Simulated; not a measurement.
# TiOs2: a trial structure relaxed, part 3 of 3

Where does TiOs2 go from the start given, marcasite type (Pnnm, No. 58)?

DFT PBE, scalar-relativistic, plane waves, PAW.

**5. Relaxing cell and atoms (candidate A)**

input.yaml reads:

```yaml
crystal:
  lattice:
    - [-1.4045599312, 1.9159794626, 4.1409091044]
    - [1.4045599312, -1.9159794626, 4.1409091044]
    - [1.4045599312, 1.9159794626, -4.1409091044]
  atoms:
    - { symbol: Ti, position: [0.0, 0.0, 0.0] }
    - { symbol: Os, position: [0.6712205409, 0.6712205409, 0.0] }
    - { symbol: Os, position: [0.3287794591, 0.3287794591, 0.0] }
basis:
  ecutwfc: 420
kpoints:
  mp_grid: { grid: [20, 20, 20] }
hamiltonian:
  xc: pbe
scf:
  occupations: { method: gaussian, width: 0.1 }
output:
  forces: true
  stress: true
  eigenvalues: true
relax:
  adjacent_minimum: "off"
  f_tol: 0.01
  max_steps: 80
  cell: { stress_tol: 0.05 }
```

Command:

```bash
dft run input.yaml --threads 1 --pin off --max-ram 2560MiB --backend cpu --events-out ev --progress --plain --runs-dir out
```

Standard output:

```text
Warning: RAYON_NUM_THREADS=1 ignored (pool sized by the plan → 1); use --threads N
basis.fft_grid_basis auto: the FFT boxes are laid along the combinations [[1, 0, 1], [0, 1, 1], [0, 0, 1]] of the cell's own vectors, 3.832, 2.809 and 4.774 Å long. The dense box has 27×20×32 points. Along the cell's own vectors, as sized, it would have 32×32×32, 1.90 times as many. Of the 8 symmetry operations that the crystal satisfies within crystal.symmetry.tolerance (time reversal apart; of a slab, those that keep its plane) the dense box along the cell's own vectors carries 8, and the one as laid loses 6 of those. basis.fft_grid_basis: typed keeps the cell's own vectors: state it where this run's energies or levels are differenced outside the engine with another run's, or held beside a run that keeps those vectors.
Engine: dft, x86_64-unknown-linux-gnu
Pseudopotentials: kind: paw
Pseudopotential: Ti, paw, valence charge 12, recommended cutoff 420 eV (normal), Ti.paw
Pseudopotential: Os, paw, valence charge 16, recommended cutoff 420 eV (normal), Os.paw
Functional definition: PBE
  parameter kappa = 0.804
  parameter beta = 0.06672455060314922
  exchange = pbe_x(kappa = kappa, mu = beta*pi^2/3)
  correlation = pbe_c(beta = beta)
Crystal: 3 atoms, lattice volume = 44.575 Å³
Basis set: ecut = 420 eV, 859 PW (Γ), FFT grids on a1+a3, a2+a3, a3, exchange–correlation on 54×40×64 points (8 copies of the dense FFT grid, shifted against one another)
Bands: 27, of which v1, the nominal top of the filled ones, is band 22 counted from 1 (21 counted from 0)
Symmetry: 8 space group operations
Space group: Immm (ITA 71), of the structure as read, at distance tolerance 3.5e-5 Å
k-points: 1166 of 8000
Non-local potential: Ti, projectors of the file, l = 0: 3, l = 1: 2, l = 2: 3, l = 3: 1
Non-local potential: Os, projectors of the file, l = 0: 3, l = 1: 2, l = 2: 2, l = 3: 1
PAW form: soft (Blöchl's): semilocal exchange-correlation on the pseudo side does not see the compensation charge
PAW one-centre angular grid: Ti, 590 points (default); XC on 64 Gauss nodes
PAW one-centre angular grid: Os, 590 points (default); XC on 64 Gauss nodes
Initial density: superposition of atomic densities (neutral atoms: chi_scale 0, normalization atom), corrected by the library's trained network
Initial wavefunctions: pseudopotential atomic-orbital guess
Functional: x = pbe(κ = 0.804, μ = 0.2195149727645171), c = pbe(β = 0.06672455060314922)
SCF iter   1: F=—  HF=-25269.100461 eV  |F-HF|=—  |Δ(HF+E_count)|=         —  Δρ=9.81e-3  dr2=3.73e-2  ethr=1.77e-3  ⟨swp⟩=4.0  Hψ=107171  notcnv=0
preconditioner: auto → Kerker (q_TF=auto, 2.722 Å⁻¹)  [metal: Δε(μ)=0.002 eV  Ē_g=4.820 eV  σ=0.100 eV  W_gap=0.01  n_scr=10 (ndim 8)  ℏωp=24.9 eV  f_vac=0.000  D(μ)=3.23/eV (n_scr^D=38)]
SCF iter   2: F=—  HF=-25269.099363 eV  |F-HF|=—  |Δ(HF+E_count)|=   1.10e-3  Δρ=5.09e-3  dr2=8.90e-3  ethr=8.49e-5  ⟨swp⟩=1.0  Hψ=40810  notcnv=0
SCF iter   3: F=—  HF=-25269.099263 eV  |F-HF|=—  |Δ(HF+E_count)|=   1.00e-4  Δρ=6.66e-4  dr2=9.57e-5  ethr=2.02e-5  ⟨swp⟩=1.9  Hψ=34482  notcnv=0
SCF iter   4: F=—  HF=-25269.099293 eV  |F-HF|=—  |Δ(HF+E_count)|=   3.01e-5  Δρ=1.02e-4  dr2=4.39e-6  ethr=2.18e-7  ⟨swp⟩=2.0  Hψ=42069  notcnv=0
SCF iter   5: F=—  HF=-25269.099293 eV  |F-HF|=—  |Δ(HF+E_count)|=   1.76e-7  Δρ=2.27e-5  dr2=2.63e-7  ethr=9.98e-9  ⟨swp⟩=2.6  Hψ=43159  notcnv=0
SCF iter   6: F=-25269.099293 eV  HF=-25269.099293 eV  |F-HF|=6.74e-9  |Δ(HF+E_count)|=   2.46e-8  Δρ=5.45e-6  dr2=1.55e-8  ethr=2.27e-10  ⟨swp⟩=5.5  Hψ=118517  notcnv=0
SCF 1 converged in 6 iterations: F = -25269.099293 eV  dr2 = 1.55e-8
relax step   1: F+E_penalty+E_count = -25269.09929308 eV  Δ(F+E_penalty+E_count) = +0.000e0 eV  max|allowed force component| = 5.301e-3 eV/Å  Δτ_max = 0.0000 Å  P = +0.019 GPa  Ω = 44.575 Å³  (6 SCF iters, dr2 threshold 1.00e-7 eV, accepted)
Initial density: handed on by an earlier stage of this run
Initial wavefunctions: pseudopotential atomic-orbital guess (no wavefunctions were taken with the density)
iter 1 solved again at ethr=1.33e-8 eV; its pass at ethr=3.10e-3 eV (dr2=5.86e-6 eV) is discarded
SCF iter   1: F=—  HF=-25269.099295 eV  |F-HF|=—  |Δ(HF+E_count)|=         —  Δρ=5.46e-6  dr2=1.54e-8  ethr=1.33e-8  ⟨swp⟩=3.2  Hψ=190775  notcnv=0
preconditioner: auto → Kerker (q_TF=auto, 2.722 Å⁻¹)  [metal: Δε(μ)=0.002 eV  Ē_g=4.838 eV  σ=0.100 eV  W_gap=0.01  n_scr=10 (ndim 8)  ℏωp=24.9 eV  f_vac=0.000  D(μ)=3.27/eV (n_scr^D=38)]
SCF iter   2: F=—  HF=-25269.099293 eV  |F-HF|=—  |Δ(HF+E_count)|=   1.88e-6  Δρ=3.69e-6  dr2=7.75e-9  ethr=3.49e-11  ⟨swp⟩=2.1  Hψ=53681  notcnv=0
SCF iter   3: F=—  HF=-25269.099293 eV  |F-HF|=—  |Δ(HF+E_count)|=  9.64e-10  Δρ=6.26e-7  dr2=1.42e-10  ethr=1.76e-11  ⟨swp⟩=2.0  Hψ=42708  notcnv=0
iter 4 did not close the SCF: its close was put off for the readings that it lacked (scf_convergence_deferred on its scf_iter line)
SCF iter   4: F=-25269.099293 eV  HF=-25269.099293 eV  |F-HF|=1.09e-11  |Δ(HF+E_count)|=  1.82e-11  Δρ=2.61e-7  dr2=1.93e-11  ethr=1.00e-12  ⟨swp⟩=1.0  Hψ=31482  notcnv=0
iter 5 did not close the SCF: its close was put off for the readings that it lacked (scf_convergence_deferred on its scf_iter line)
SCF iter   5: F=-25269.099293 eV  HF=-25269.099293 eV  |F-HF|=7.28e-12  |Δ(HF+E_count)|=  7.28e-12  Δρ=5.74e-8  dr2=1.05e-12  ethr=1.00e-12  ⟨swp⟩=1.0  Hψ=31482  notcnv=0
iter 6 did not close the SCF: its close was put off for the readings that it lacked (scf_convergence_deferred on its scf_iter line)
SCF iter   6: F=-25269.099293 eV  HF=-25269.099293 eV  |F-HF|=7.28e-12  |Δ(HF+E_count)|=  3.64e-12  Δρ=1.07e-8  dr2=6.63e-14  ethr=1.00e-12  ⟨swp⟩=1.0  Hψ=31482  notcnv=0
iter 7 did not close the SCF: its close was put off for the readings that it lacked (scf_convergence_deferred on its scf_iter line)
SCF iter   7: F=-25269.099293 eV  HF=-25269.099293 eV  |F-HF|=0.00e0  |Δ(HF+E_count)|=  1.82e-11  Δρ=2.27e-9  dr2=2.77e-15  ethr=1.00e-12  ⟨swp⟩=1.0  Hψ=31482  notcnv=0
SCF iter   8: F=-25269.099293 eV  HF=-25269.099293 eV  |F-HF|=3.64e-12  |Δ(HF+E_count)|=  3.64e-12  Δρ=5.36e-10  dr2=9.94e-17  ethr=1.00e-12  ⟨swp⟩=2.0  Hψ=82080  notcnv=0
SCF 2 converged in 8 iterations: F = -25269.099293 eV  dr2 = 9.94e-17
relax step   2: F+E_penalty+E_count = -25269.09929309 eV  Δ(F+E_penalty+E_count) = -4.919e-9 eV  max|allowed force component| = 5.351e-3 eV/Å  Δτ_max = 0.0000 Å  P = +0.019 GPa  Ω = 44.575 Å³  stress off target by 3.36e-2 GPa  SCF on the basis re-selected at this cell (its energy is not comparable with the rows above)  (8 SCF iters)
basis re-selected at this cell: Δ(F+E_penalty+E_count) = -4.919e-9 eV, ΔP = -0.000 GPa vs the last step (what re-selecting the basis moved, of the pressure what is left beyond the Pulay correction that the steps carried, after the strain that the cell walked since its last selection, with what the two solves' SCF thresholds leave and, on support functions, any second-order correction that the steps lacked; it is no measure of the basis error at this ecutwfc). This SCF's stress stands 3.36e-2 GPa from its target on what of the cell is left free (relax.cell.stress_tol is 5.00e-2 GPa) and its largest allowed force component is 5.35e-3 eV/Å (relax.f_tol is 1.00e-2 eV/Å): within both
SCF converged after 8 iterations
Free energy (F): -25269.099293 eV
Harris-Foulkes:  -25269.099293 eV  (|F-HF|=3.64e-12)
Internal energy: -25269.082925 eV  (E = F + TS)
E sigma→0 (E₀):  -25269.091109 eV
Entropy (-TS):   -0.016368 eV (-5.456 meV/atom)
Fermi energy:    21.260049 eV
--- Per-component energies (eV) ---
  E_band       = -329.059452
  E_kinetic    = 1396.529702
  E_local      = -2492.596669  (includes V_loc(G=0)·N_el)
  E_nonlocal   = 3.087776
  E_hartree    = 1021.717898
  E_xc         = -631.165655
  E_vxc        = -690.433751  (∫ρ·V_xc dr)
  E_paw        = -19070.652792  (= ΣΔE_a)
  E_vpaw       = -589.082283  (= ΣTr[D̂ρ^β])
  E_aug_tail   = -0.000024  (compensation charges beyond the density's cutoff)
  E_ewald      = -5496.003162
  E_smearing   = -0.016368  (= −TS)
  E_closure    = 0.000000  (closes the sum)
  Σ components = -25269.099293   (vs F -25269.099293, Δ=0.00e0)
--- Forces (eV/Å), atoms counted from 1 ---
  atom   1  Ti     0.00000000     0.00000000     0.00000000
  atom   2  Os     0.00000000     0.00000000    -0.00535139
  atom   3  Os     0.00000000     0.00000000     0.00535139
  max |Σ_I F_I| component: 1.73e-18 eV/Å
--- Stress (GPa, compression-positive) ---
        0.033626       0.000000       0.000000
        0.000000      -0.007058       0.000000
        0.000000       0.000000       0.029693
  P = ⅓ Tr σ = 0.0188 GPa (0.188 kbar)
--- Band table (eV; the first three rows and the last of 1166) ---
  k-point 0: bands = ["-64.8543", "-64.7805", "-35.3734", "-24.4700", "-24.4182", "-24.1798", "-24.0783", "-23.9937", "-23.9799", "-11.6890", "-11.6001", "-11.4186", "12.1374", "15.8693", "17.2561", "17.7373", "18.2605", "18.7632", "18.9503", "19.0982", "20.8793", "20.9415", "21.0320", "21.3749", "22.8957", "22.9340", "23.4984"]
  k-point 1: bands = ["-64.8530", "-64.7808", "-35.3719", "-24.4661", "-24.4192", "-24.1920", "-24.0714", "-23.9980", "-23.9893", "-11.6885", "-11.5985", "-11.4310", "12.2431", "15.9453", "17.2565", "17.7318", "18.1973", "18.7486", "18.7519", "19.2643", "20.8601", "20.9266", "21.0070", "21.2574", "22.8743", "23.0300", "23.5785"]
  k-point 2: bands = ["-64.8492", "-64.7817", "-35.3676", "-24.4551", "-24.4221", "-24.2220", "-24.0562", "-24.0302", "-23.9967", "-11.6869", "-11.5940", "-11.4668", "12.5520", "16.1653", "17.2534", "17.6333", "18.0484", "18.6183", "18.6845", "19.3642", "20.5463", "20.8695", "21.1478", "21.2712", "22.8307", "23.0580", "23.8046"]
  k-point 1165: bands = ["-64.8455", "-64.7893", "-35.3758", "-24.4912", "-24.2467", "-24.2426", "-24.1953", "-23.9719", "-23.9644", "-11.6842", "-11.6180", "-11.4167", "13.9457", "15.0684", "15.7603", "16.3046", "17.8450", "19.2245", "19.3531", "19.5604", "20.1816", "21.3233", "21.4928", "21.6176", "22.9140", "24.4235", "24.5473"]
--- Relaxed structure (1 steps of the walk, 1 accepted, 1 SCFs on fresh bases) ---
  F+E_penalty+E_count = -25269.09929309 eV   max|allowed force component| = 5.351e-3 eV/Å   (the final SCF, on the basis selected at the relaxed cell)
  cell:  # Å, volume = 44.5745 Å³
    - [-1.4045599312, 1.9159794626, 4.1409091044]
    - [1.4045599312, -1.9159794626, 4.1409091044]
    - [1.4045599312, 1.9159794626, -4.1409091044]
  atoms:
    - { symbol: Ti, position: [0.0, 0.0, 0.0] }
    - { symbol: Os, position: [0.6712205409, 0.6712205409, 0.0] }
    - { symbol: Os, position: [0.3287794591, 0.3287794591, 0.0] }
```

Wall time 77 s (1 thread of Intel Xeon 6975P-C (Granite Rapids), shared host); peak memory 1.3 GiB.

Step by step:

```
step  E - E(step 1) (eV/cell)  largest force component (eV/Å)  pressure (GPa)  volume (Å³)
   1                   0.0000                          0.0053            0.02        44.57
   2                   0.0000                          0.0054            0.02        44.57
```

Step 1 is the start. Step 2 repeats the geometry before it on a plane-wave basis chosen anew for that cell, so its energy need not be comparable with the rows above.

Lengths and angles in the start's conventional setting:

|  | before | after | change |
| --- | --- | --- | --- |
| a (Å) | 2.809 | 2.809 | 0.0 % |
| b (Å) | 3.832 | 3.832 | 0.0 % |
| c (Å) | 8.282 | 8.282 | 0.0 % |
| volume (Å³/atom) | 14.86 | 14.86 | 0.0 % |
| shortest distance (Å) | 2.710 | 2.710 | 0.0 % |
| space group (0.01 Å) | Immm | Immm | same |

The run keeps the 8 symmetry operations of the start, so it could not have lowered the symmetry.

**6. Ranking**

What follows sums up all 3 parts. Changes of volume or cell count from the first structure of part 1.

Formation energies count from the elements, computed with the same settings in runs not shown here.

Rows marked E are candidates relaxed earlier by the same steps.

| candidate | start | space group at the end | atoms | volume (Å³/atom) | energy above the lowest (meV/atom) | gap on the mesh (eV) | formation energy (eV/atom) |
| --- | --- | --- | --- | --- | --- | --- | --- |
| A | marcasite type (Pnnm, No. 58) | Immm | 3 | 14.86 | 0.0 | 0.00 | -0.110 |
| E1 | fluorite type (Fm-3m, No. 225) | Fm-3m | 3 | 16.98 | 675.5 | 0.00 | +0.565 |

**Reading.** A (Immm) is lowest, 676 meV/atom under E1. The ranking holds among these candidates alone. Candidate A ended in another space group than at the start: Pnnm to Immm. With -0.11 eV/atom the lowest lies under the elements, which doesn't yet make it stable against other compounds of them. The runs treat Os without spin-orbit coupling.
